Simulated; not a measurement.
**Alloy of Si and Sn (8 of 64 Si sites exchanged), 64 atoms**

Method: density functional theory, PAW datasets, plane waves.

### 1 The system as built

64 atoms (56 Si, 8 Sn); a = 11.131 Å, b = 11.131 Å, c = 11.131 Å, α = 90.00°, β = 90.00°, γ = 90.00°. All atoms were shaken off their sites by about 0.02 Å along each axis.

Plan of the steps: (2) PBEsol cell relaxation at the single k point (¼, ¼, ¼), on 1 × NVIDIA H100 80GB HBM3 with 2 threads of AMD EPYC 7R13; (3) HSE06 single point at the Γ point alone, on 1 × NVIDIA H100 80GB HBM3 with 2 threads of AMD EPYC 7R13.

### 2 Relaxing cell and atoms with PBEsol

File in.yaml:

```yaml
crystal:
  lattice:
    - [11.131190, 0.000000, 0.000000]
    - [0.000000, 11.131190, 0.000000]
    - [0.000000, 0.000000, 11.131190]
  atoms:
    - { symbol: Si, position: [0.999481, 0.000325, 0.999687] }
    - { symbol: Si, position: [0.002340, 0.000204, 0.499242] }
    - { symbol: Si, position: [0.000230, 0.502809, 0.000069] }
    - { symbol: Si, position: [0.001801, 0.502671, 0.499759] }
    - { symbol: Si, position: [0.499186, 0.998778, 0.997671] }
    - { symbol: Si, position: [0.498326, 0.001713, 0.499136] }
    - { symbol: Si, position: [0.497072, 0.501344, 0.997175] }
    - { symbol: Si, position: [0.495585, 0.498892, 0.500556] }
    - { symbol: Si, position: [0.125046, 0.126715, 0.122884] }
    - { symbol: Si, position: [0.125460, 0.126900, 0.623812] }
    - { symbol: Si, position: [0.123807, 0.625491, 0.626967] }
    - { symbol: Si, position: [0.625402, 0.121793, 0.122822] }
    - { symbol: Si, position: [0.627039, 0.629503, 0.124488] }
    - { symbol: Si, position: [0.626252, 0.624773, 0.623144] }
    - { symbol: Si, position: [0.249169, 0.247819, 0.997340] }
    - { symbol: Si, position: [0.246351, 0.248920, 0.500155] }
    - { symbol: Si, position: [0.251749, 0.751733, 0.001968] }
    - { symbol: Si, position: [0.248210, 0.748884, 0.498792] }
    - { symbol: Si, position: [0.751337, 0.249682, 0.995541] }
    - { symbol: Si, position: [0.754956, 0.753462, 0.003606] }
    - { symbol: Si, position: [0.374340, 0.377808, 0.122742] }
    - { symbol: Si, position: [0.374105, 0.375596, 0.623359] }
    - { symbol: Si, position: [0.376569, 0.874720, 0.126613] }
    - { symbol: Si, position: [0.376603, 0.878011, 0.625938] }
    - { symbol: Si, position: [0.876453, 0.375311, 0.128520] }
    - { symbol: Si, position: [0.877364, 0.371906, 0.624580] }
    - { symbol: Si, position: [0.875671, 0.878462, 0.125280] }
    - { symbol: Si, position: [0.872952, 0.874610, 0.624752] }
    - { symbol: Si, position: [0.247402, 0.999812, 0.247763] }
    - { symbol: Si, position: [0.250361, 0.994818, 0.753915] }
    - { symbol: Si, position: [0.249438, 0.506642, 0.252725] }
    - { symbol: Si, position: [0.251411, 0.501867, 0.753332] }
    - { symbol: Si, position: [0.750183, 0.000849, 0.248787] }
    - { symbol: Si, position: [0.751184, 0.001449, 0.748026] }
    - { symbol: Si, position: [0.750477, 0.501106, 0.249409] }
    - { symbol: Si, position: [0.749387, 0.505140, 0.751992] }
    - { symbol: Si, position: [0.373738, 0.624856, 0.378064] }
    - { symbol: Si, position: [0.377625, 0.630015, 0.873191] }
    - { symbol: Si, position: [0.877301, 0.122576, 0.374115] }
    - { symbol: Si, position: [0.875601, 0.121997, 0.873458] }
    - { symbol: Si, position: [0.877137, 0.623802, 0.377235] }
    - { symbol: Si, position: [0.874302, 0.624454, 0.873511] }
    - { symbol: Si, position: [0.000750, 0.249209, 0.247724] }
    - { symbol: Si, position: [0.999503, 0.249341, 0.751345] }
    - { symbol: Si, position: [0.001112, 0.751697, 0.249807] }
    - { symbol: Si, position: [0.999114, 0.750028, 0.747969] }
    - { symbol: Si, position: [0.501105, 0.249762, 0.750637] }
    - { symbol: Si, position: [0.502790, 0.752333, 0.248546] }
    - { symbol: Si, position: [0.503098, 0.748386, 0.752521] }
    - { symbol: Si, position: [0.126133, 0.375983, 0.372682] }
    - { symbol: Si, position: [0.124730, 0.372711, 0.873976] }
    - { symbol: Si, position: [0.122271, 0.877486, 0.872552] }
    - { symbol: Si, position: [0.623322, 0.376299, 0.377205] }
    - { symbol: Si, position: [0.623599, 0.373619, 0.876174] }
    - { symbol: Si, position: [0.622849, 0.878724, 0.375662] }
    - { symbol: Si, position: [0.624182, 0.876780, 0.874094] }
    - { symbol: Sn, position: [0.126417, 0.623987, 0.124646] }
    - { symbol: Sn, position: [0.621855, 0.127344, 0.623668] }
    - { symbol: Sn, position: [0.746490, 0.247757, 0.497082] }
    - { symbol: Sn, position: [0.748397, 0.748907, 0.499938] }
    - { symbol: Sn, position: [0.373662, 0.120616, 0.373203] }
    - { symbol: Sn, position: [0.373773, 0.124931, 0.872708] }
    - { symbol: Sn, position: [0.500953, 0.248044, 0.252622] }
    - { symbol: Sn, position: [0.124817, 0.872905, 0.375185] }
  symmetry: { detect: false }
kpoints:
  mp_grid: { grid: [1, 1, 1], shift: [0.25, 0.25, 0.25] }
hamiltonian:
  xc: pbesol
scf:
  occupations: { method: fermi_dirac, width: 0.01 }
relax:
  f_tol: 0.03
  max_steps: 80
  escape_saddle: false
  adjacent_minimum: "off"
  cell: { fix: [shape] }
output:
  forces: true
  eigenvalues: true
  populations: true
```

Started as:

```bash
$ dft run in.yaml --threads 2 --pin off --max-ram 30400MiB --runs-dir r --events-out ev --progress --plain --backend cuda --devices 0, --max-vram 18GiB
```

What time and memory should one allow on 1 × NVIDIA H100 80GB HBM3 with 2 threads of AMD EPYC 7R13, shared host?

About 78 s, with a peak of 1.4 GiB on the host.
